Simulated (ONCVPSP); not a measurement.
**Co: generating and testing an ONCV potential**

Do these settings give a usable potential? It is generated, then checked for transferability, scattering, ghosts and hardness.

Program: ONCVPSP 4.0.1.1 (patched build). Reference atom: PBE, scalar-relativistic, spherical and spin-unpolarised. All values are calculated.

## Step 1: Starting point

Typed settings, in words:

```
element                 : cobalt (Co, Z = 27)
type                    : optimised norm-conserving Vanderbilt (ONCV)
frozen core             : [Ar]
valence charge          : 9
reference configuration : 3d7 4s2
partial waves           : 4s: rc 1.80 bohr, ncon 4, nbas 7, qcut 3.7 1/bohr, 2 projectors, debl 0.9 Ha; p scattering state at 0.37 Ha: rc 1.50 bohr, ncon 3, nbas 7, qcut 4.5 1/bohr, 2 projectors, debl 1.5 Ha; 3d: rc 1.40 bohr, ncon 3, nbas 8, qcut 10.5 1/bohr, 2 projectors, debl 1 Ha
local potential         : polynomial inside 0.95 bohr (lpopt 3, dvloc0 0 Ha)
core correction         : Teter function fitted to the true core (icmod 2), fcfact 0.65
```

## Step 2: Generation

File Co.dat:

```
# ATOM AND REFERENCE CONFIGURATION
# atsym  z   nc   nv     iexc    psfile
  Co 27.00    5    2        4      upf
#
#   n    l    f
    1    0    2.00
    2    0    2.00
    2    1    6.00
    3    0    2.00
    3    1    6.00
    3    2    7.00
    4    0    2.00
#
# PSEUDOPOTENTIAL AND OPTIMIZATION
# lmax
    2
#
#   l,   rc,      ep,       ncon, nbas, qcut
    0    1.80    0.00    4    7    3.70
    1    1.50    0.37    3    7    4.50
    2    1.40    0.00    3    8   10.50
#
# LOCAL POTENTIAL
# lloc, lpopt,  rc(5),   dvloc0
    4    3    0.95    0.00
#
# VANDERBILT-KLEINMAN-BYLANDER PROJECTORs
# l, nproj, debl
    0    2    0.90
    1    2    1.50
    2    2    1.00
#
# MODEL CORE CHARGE
# icmod, fcfact, rcfact
    2    0.65    1.10
#
# LOG DERIVATIVE ANALYSIS
# epsh1, epsh2, depsh
   -2.00    5.00    0.02
#
# OUTPUT GRID
# rlmax, drl
    6.00    0.01
#
# TEST CONFIGURATIONS
# ncnf
    4
# nvcnf
#   n    l    f
    2
    3    2    7.00
    4    0    1.00
#
    2
    3    2    7.00
    4    0    0.00
#
    2
    3    2    6.00
    4    0    0.00
#
    2
    3    2    8.00
    4    0    1.00
#
```

The run is started by

```
$ oncvpsp.x < Co.dat > Co.out
```

Output in Co.out (without the consistency checks and plot data):

```text
ONCVPSP  (Optimized Norm-Conservinng Vanderbilt PSeudopotential)
scalar-relativistic version 4.0.1.1, modified

#   n    l    f        energy (Ha)
    1    0    2.00    -2.7904129E+02
    2    0    2.00    -3.3037771E+01
    2    1    6.00    -2.8294827E+01
    3    0    2.00    -3.7633027E+00
    3    1    6.00    -2.4121014E+00
    3    2    7.00    -3.0149814E-01
    4    0    2.00    -2.0102196E-01

Reference configufation results
  iterations    28
  all-electron total energy (Ha)   -1.39314596D+03

Begin loop to  construct optimized pseudo wave functions
and semi-local pseudopoentials for all angular momenta

   Wellstate for l =  0  n =  5
     eigenvalue =   0.6990
     asymptotic potential =   1.1990
     half-point radius =  4.3395

Calculating optimized projector #   1

 for l=   0

    Fraction of norm inside rc  0.149694
    Optimizing pswf for qcut=   3.70 a_B^-1,  ecut=   6.83 Ha
    Residual kinetic energy error=  4.19D-04 Ha

    Energy error per electron        Cutoff
         Ha          eV             Ha
         0.01000     0.27211        2.82
         0.00100     0.02721        4.94
         0.00010     0.00272       32.16
         0.00001     0.00027       40.14

Calculating optimized projector #   2

 for l=   0

    Fraction of norm inside rc  0.152591
    Optimizing pswf for qcut=   3.70 a_B^-1,  ecut=   6.83 Ha
    Residual kinetic energy error=  1.67D-03 Ha

    Energy error per electron        Cutoff
         Ha          eV             Ha
         0.01000     0.27211        4.87
         0.00100     0.02721        7.45
         0.00010     0.00272       32.09
         0.00001     0.00027       54.05

   Wellstate for l =  1  n =  4
     eigenvalue =   0.3700
     asymptotic potential =   0.8700
     half-point radius =  2.6763

   Wellstate for l =  1  n =  5
     eigenvalue =   1.8700
     asymptotic potential =   2.3700
     half-point radius =  3.1111

Calculating optimized projector #   1

 for l=   1

    Fraction of norm inside rc  0.109072
    Optimizing pswf for qcut=   4.51 a_B^-1,  ecut=  10.15 Ha
    Residual kinetic energy error=  4.08D-02 Ha

    Energy error per electron        Cutoff
         Ha          eV             Ha
         0.01000     0.27211       42.27
         0.00100     0.02721       84.10
         0.00010     0.00272      102.49
         0.00001     0.00027      161.26

Calculating optimized projector #   2

 for l=   1

    Fraction of norm inside rc  0.121113
    Optimizing pswf for qcut=   4.51 a_B^-1,  ecut=  10.15 Ha
    Residual kinetic energy error=  2.30D-02 Ha

    Energy error per electron        Cutoff
         Ha          eV             Ha
         0.01000     0.27211       39.83
         0.00100     0.02721      113.49
         0.00010     0.00272      132.85
         0.00001     0.00027      196.96

   Wellstate for l =  2  n =  4
     eigenvalue =   0.6985
     asymptotic potential =   1.1985
     half-point radius =  3.6127

Calculating optimized projector #   1

 for l=   2

    Fraction of norm inside rc  0.773130
    Optimizing pswf for qcut=  10.49 a_B^-1,  ecut=  55.02 Ha
    Residual kinetic energy error=  9.99D-06 Ha

    Energy error per electron        Cutoff
         Ha          eV             Ha
         0.01000     0.27211       38.08
         0.00100     0.02721       44.82
         0.00010     0.00272       49.93
         0.00001     0.00027       55.02

Calculating optimized projector #   2

 for l=   2

    Fraction of norm inside rc  0.097856
    Optimizing pswf for qcut=  10.49 a_B^-1,  ecut=  55.02 Ha
    Residual kinetic energy error=  7.18D-06 Ha

    Energy error per electron        Cutoff
         Ha          eV             Ha
         0.01000     0.27211       34.99
         0.00100     0.02721       43.14
         0.00010     0.00272       49.25
         0.00001     0.00027       54.26

Construct Vanderbilt / Kleinmman-Bylander projectors

B matrix Hermiticity error, ll=   0
   1   2    3.2206E-05

  Orthonormal projector coefficients  1.6113E+01  4.1350E+00

B matrix Hermiticity error, ll=   1
   1   2    8.1263E-05

  Orthonormal projector coefficients -2.1778E+01  5.4930E+00

B matrix Hermiticity error, ll=   2
   1   2    1.0440E-04

  Orthonormal projector coefficients -6.9540E+00 -2.2184E+00

Model core correction analysis
  based on d2Exc/dn_idn_j

d2excae - all-electron derivatives

   -2.608453D-02   -6.826850D-03
   -6.825291D-03   -3.164991D-02

d2excps - pseudofunction derivatives with no core correction

   -4.634216D-02   -7.529873D-03
   -7.527791D-03   -3.273354D-02

rms 2nd derivative error    1.015546E-02

amplitude prefactor, scale prefactor
    6.5836    1.2924

d2excps - pseudofunction derivatives with core correction

   -3.165002D-02   -6.887478D-03
   -6.885996D-03   -3.184935D-02

rms 2nd derivative error    2.784861E-03

Pseudoatom total energy  -28.352931

Diagnostic tests using Vanderbilt-Kleinman-Bylander pseudopotentials
  1 or more projectors used as specified by nproj input data

   l    rcore       rmatch      e in        delta e   norm test  slope test

   0   1.8018939   1.8566033  -0.2010220   0.0000003   1.0000207   1.0000158
run_diag: lschvkbbe ERROR   2   1   0  60  6.98978037E-01  5.79080233E-01
   0   1.8018939   1.8566033   0.6989780  -0.1198978   0.0541206   0.0738379

   1   1.5058780   1.5515998   0.3700000  -0.0005497   1.0001494   1.0001494
run_diag: lschvkbbe ERROR   2   2   1  60  1.86999999E+00  1.83580722E+00
   1   1.5058780   1.5515998   1.8700000  -0.0341928   0.9955957   0.4364043

   2   1.4015675   1.4441222  -0.3014981  -0.0000564   1.0000750   1.0000078
   2   1.4015675   1.4441222   0.6985019   0.0000037   1.0002367   1.0002367

 Testing for bound ghosts
   n   l    E NL Schr. Eq   E Basis Diag.   E Cutoff

       0                       -2.769798     57.12  WARNING - GHOST(-)
   1   0       -0.201022       -0.176241     57.12

       1                       -2.263708    131.48  WARNING - GHOST(-)
   2   1       -0.046914        0.118036    131.48

   3   2       -0.301555       -0.298305    175.46

 Testing for highly-localized positive-energy ghosts
       l    <radius>/rc     E Basis Diag.   E Cutoff

       0        0.450558       16.062385     57.12  WARNING - GHOST(+)

Test configuration 0

   n   l     f        eae           eps        diff
   1   0  2.0000 -279.04129361
   2   0  2.0000  -33.03777093
   2   1  6.0000  -28.29482653
   3   0  2.0000   -3.76330270
   3   1  6.0000   -2.41210144
   3   2  7.0000   -0.30149814   -0.30155451   -5.64D-05
   4   0  2.0000   -0.20102196   -0.20102169    2.74D-07

    Total energies and differences
      AE_ref= -1.39314596D+03  AE_tst= -1.39314596D+03  dif=  0.00D+00
      PS_ref= -2.83529311D+01  PS_tst= -2.83529311D+01  dif= -7.82D-14
      PSP excitation error=  7.82D-14

Test configuration 1

   n   l     f        eae           eps        diff
   1   0  2.0000 -279.36759378
   2   0  2.0000  -33.35691557
   2   1  6.0000  -28.61456758
   3   0  2.0000   -4.08745788
   3   1  6.0000   -2.73676600
   3   2  7.0000   -0.62324404   -0.62179973    1.44D-03
   4   0  1.0000   -0.46903058   -0.46925390   -2.23D-04

    Total energies and differences
      AE_ref= -1.39314596D+03  AE_tst= -1.39281409D+03  dif=  3.32D-01
      PS_ref= -2.83529311D+01  PS_tst= -2.80209162D+01  dif=  3.32D-01
      PSP excitation error= -1.47D-04

Test configuration 2

   n   l     f        eae           eps        diff
   1   0  2.0000 -279.74961545
   2   0  2.0000  -33.72818336
   2   1  6.0000  -28.98672406
   3   0  2.0000   -4.46431717
   3   1  6.0000   -3.11384592
   3   2  7.0000   -0.99457889   -0.99106798    3.51D-03

    Total energies and differences
      AE_ref= -1.39314596D+03  AE_tst= -1.39219723D+03  dif=  9.49D-01
      PS_ref= -2.83529311D+01  PS_tst= -2.74037756D+01  dif=  9.49D-01
      PSP excitation error= -4.31D-04

Test configuration 3

psatom: WARNING lschvkbb convergence error n,l,iter=   1   0  49
ea(ii),et,emin,emax -1.078201E+00 -1.103499E+00 -1.103499E+00 -1.103499E+00
run_config: WARNING for fully non-local PS atom, stg. 1
 WARNING no output for configuration 4

Test configuration 4

   n   l     f        eae           eps        diff
   1   0  2.0000 -278.86800243
   2   0  2.0000  -32.84299749
   2   1  6.0000  -28.10213382
   3   0  2.0000   -3.58694669
   3   1  6.0000   -2.24073493
   3   2  8.0000   -0.15572930   -0.15262107    3.11D-03
   4   0  1.0000   -0.16077066   -0.16258967   -1.82D-03

    Total energies and differences
      AE_ref= -1.39314596D+03  AE_tst= -1.39319020D+03  dif= -4.42D-02
      PS_ref= -2.83529311D+01  PS_tst= -2.83939705D+01  dif= -4.10D-02
      PSP excitation error= -3.20D-03
```

Run time: 2.6 s. Hardware: 1 thread of AMD EPYC 9R45, shared host.

Partial waves on a coarse radial grid (AE all-electron, PS pseudo):

| r (bohr) | 4s AE | 4s PS | 3d AE | 3d PS |
| --- | --- | --- | --- | --- |
| 0.090 | 0.0494 | 0.0065 | 0.0641 | 0.0085 |
| 0.180 | 0.1641 | 0.0134 | 0.2670 | 0.0630 |
| 0.270 | 0.0617 | 0.0214 | 0.5029 | 0.1896 |
| 0.360 | -0.0959 | 0.0315 | 0.7002 | 0.3836 |
| 0.450 | -0.2147 | 0.0450 | 0.8376 | 0.6119 |
| 0.540 | -0.2689 | 0.0631 | 0.9174 | 0.8272 |
| 0.630 | -0.2649 | 0.0865 | 0.9501 | 0.9869 |
| 0.720 | -0.2184 | 0.1149 | 0.9484 | 1.0674 |
| 0.810 | -0.1455 | 0.1477 | 0.9240 | 1.0695 |
| 0.900 | -0.0592 | 0.1834 | 0.8857 | 1.0137 |
| 0.990 | 0.0316 | 0.2210 | 0.8396 | 0.9284 |
| 1.080 | 0.1208 | 0.2596 | 0.7899 | 0.8385 |
| 1.170 | 0.2048 | 0.2992 | 0.7393 | 0.7589 |
| 1.260 | 0.2815 | 0.3398 | 0.6894 | 0.6941 |
| 1.350 | 0.3499 | 0.3817 | 0.6414 | 0.6416 |
| 1.440 | 0.4098 | 0.4243 | 0.5957 | 0.5957 |
| 1.530 | 0.4613 | 0.4663 | 0.5528 | 0.5527 |
| 1.620 | 0.5048 | 0.5058 | 0.5126 | 0.5126 |
| 1.710 | 0.5409 | 0.5409 | 0.4752 | 0.4751 |
| 1.800 | 0.5702 | 0.5701 | 0.4405 | 0.4404 |
| 1.890 | 0.5933 | 0.5933 | 0.4083 | 0.4083 |
| 1.980 | 0.6108 | 0.6108 | 0.3786 | 0.3785 |
| 2.070 | 0.6235 | 0.6235 | 0.3511 | 0.3510 |
| 2.160 | 0.6317 | 0.6317 | 0.3257 | 0.3256 |
| 2.250 | 0.6360 | 0.6360 | 0.3021 | 0.3021 |
| 2.340 | 0.6368 | 0.6368 | 0.2804 | 0.2803 |

Densities times 4π (e/bohr³); a dash where the program caps the true core:

| r (bohr) | pseudo valence | true core | model core |
| --- | --- | --- | --- |
| 0.090 | 0.07227 | – | 25.78 |
| 0.270 | 3.465 | – | 23.3 |
| 0.450 | 12.96 | 47.89 | 19 |
| 0.630 | 17.22 | 30.16 | 13.91 |
| 0.810 | 12.27 | 15.88 | 9.089 |
| 0.990 | 6.257 | 6.968 | 5.238 |
| 1.170 | 3.076 | 2.824 | 2.62 |
| 1.350 | 1.741 | 1.109 | 1.108 |
| 1.530 | 1.1 | 0.4308 | 0.3785 |
| 1.710 | 0.7406 | 0.1674 | 0.09562 |
| 1.890 | 0.5237 | 0.06538 | 0.01431 |
| 2.070 | 0.3828 | 0.02574 | 0.0004165 |
| 2.250 | 0.286 | 0.01021 | 0.0003299 |

## Step 3: The configuration tests of the same run

1 test gave no usable energy difference (3d6 4s0).

Energies count from the reference configuration 3d7 4s2; the error is all-electron less pseudo.

| valence configuration | charge | ΔE all-electron (eV) | error AE − PS (meV) |
| --- | --- | --- | --- |
| 3d7 4s1 | +1 | 9.031 | -4.0 |
| 3d7 4s0 | +2 | 25.816 | -12 |
| 3d8 4s1 | 0 | -1.204 | -87 |

## Step 4: Scattering by logarithmic derivatives

Taken from the files of the generation run. The phase is arctan(r·R′/R) of the radial function R, unwrapped, with energies in Ha. A pole is an energy at which the radial function vanishes at the test radius. The pseudo phase is shifted by a multiple of π to meet the all-electron one at the reference energy. Levels narrower than the energy grid can be missing from the poles. The last column is the largest difference on the grid between −0.5 and +0.5 Ha.

| channel | radius (bohr) | reference (Ha) | poles AE | poles PS | window around the reference with phases within 0.05 rad (Ha) | largest difference near zero (rad) |
| --- | --- | --- | --- | --- | --- | --- |
| s | 1.82 | -0.20 | 3.09 | 3.14 | the whole range | 0.000 |
| p | 1.52 | 0.37 | none | none | the whole range | 0.000 |
| d | 1.42 | -0.30 | 0.41 | 0.41 | the whole range | 0.000 |

Phases (rad) along the scan:

| E (Ha) | p AE | p PS | d AE | d PS |
| --- | --- | --- | --- | --- |
| -1.98 | 1.517 | 1.566 | 0.965 | 0.965 |
| -1.62 | 1.405 | 1.422 | 0.815 | 0.815 |
| -1.26 | 1.325 | 1.332 | 0.528 | 0.528 |
| -0.90 | 1.252 | 1.255 | -0.063 | -0.063 |
| -0.54 | 1.174 | 1.175 | -0.815 | -0.815 |
| -0.18 | 1.080 | 1.080 | -1.252 | -1.253 |
| 0.18 | 0.954 | 0.953 | -1.475 | -1.475 |
| 0.54 | 0.770 | 0.769 | -1.613 | -1.613 |
| 0.90 | 0.489 | 0.488 | -1.719 | -1.719 |
| 1.26 | 0.083 | 0.083 | -1.815 | -1.815 |
| 1.62 | -0.369 | -0.369 | -1.917 | -1.917 |
| 1.98 | -0.728 | -0.728 | -2.044 | -2.043 |
| 2.34 | -0.964 | -0.964 | -2.220 | -2.218 |
| 2.70 | -1.118 | -1.117 | -2.489 | -2.485 |
| 3.06 | -1.222 | -1.221 | -2.900 | -2.892 |
| 3.42 | -1.296 | -1.296 | -3.401 | -3.387 |
| 3.78 | -1.353 | -1.352 | -3.809 | -3.796 |
| 4.14 | -1.397 | -1.395 | -4.071 | -4.059 |
| 4.50 | -1.433 | -1.431 | -4.235 | -4.225 |
| 4.86 | -1.462 | -1.461 | -4.345 | -4.335 |

## Step 5: Plane-wave cutoff and ghosts

From the same output: the cutoffs (Ha) at which the residual kinetic energy of the hardest occupied pseudo-wave falls to 1 and 0.1 mHa per electron are 45 Ha and 50 Ha.

The program's own ghost test: GHOST(-) flagged for s at -75.4 eV, p at -61.6 eV; GHOST(+) flagged for s at 437.1 eV.

Cutoff (Ha) at which the first wave of each channel reaches a given error (Ha per electron):

| error | s | p | d |
| --- | --- | --- | --- |
| 1.0e-02 | 2.8 | 42.3 | 38.1 |
| 3.2e-03 | 3.8 | 75.0 | 41.7 |
| 1.0e-03 | 4.9 | 84.1 | 44.8 |
| 3.2e-04 | 15.1 | 90.2 | 47.4 |
| 1.0e-04 | 32.2 | 102.5 | 49.9 |
| 3.2e-05 | 36.5 | 124.3 | 52.3 |
| 1.0e-05 | 40.1 | 161.3 | 55.0 |

## Step 6: Summary of results

| quantity | value |
| --- | --- |
| cutoffs for 1 and 0.1 mHa per electron, occupied waves | 45 Ha and 50 Ha |
| bound ghosts | s at -75.37 eV, p at -61.60 eV |
| GHOST(+) flags | s at 437 eV |
| largest test error (AE − PS) | -87 meV, for 3d8 4s1 (1 test unsolved) |
| largest phase difference near zero energy, channels read | 0.000 rad |
| rms error of d²Exc/dn², without and with the model core | 10.16 and 2.78 mHa |

What this shows: A bound ghost (s, p) makes it unfit for use: electrons can fall into a state that the atom doesn't have. The worst unpolarised test, 3d8 4s1, is off by 87 meV on 1.2 eV; by total energies transferability rates as fair where solved. Of the tests 1 gave no usable energy difference, which is a warning in itself. The potential is hard: the looser tolerance needs 45 Ha. At the looser tolerance the 3d wave is the slowest; 4s needs 5 Ha. That counts occupied waves only; other projectors can need more. Near zero energy the phases of the channels with partial waves agree within 0.001 rad. The program also flags highly localised states, GHOST(+) (s). These are tests on the free atom; a crystal test is still owed.
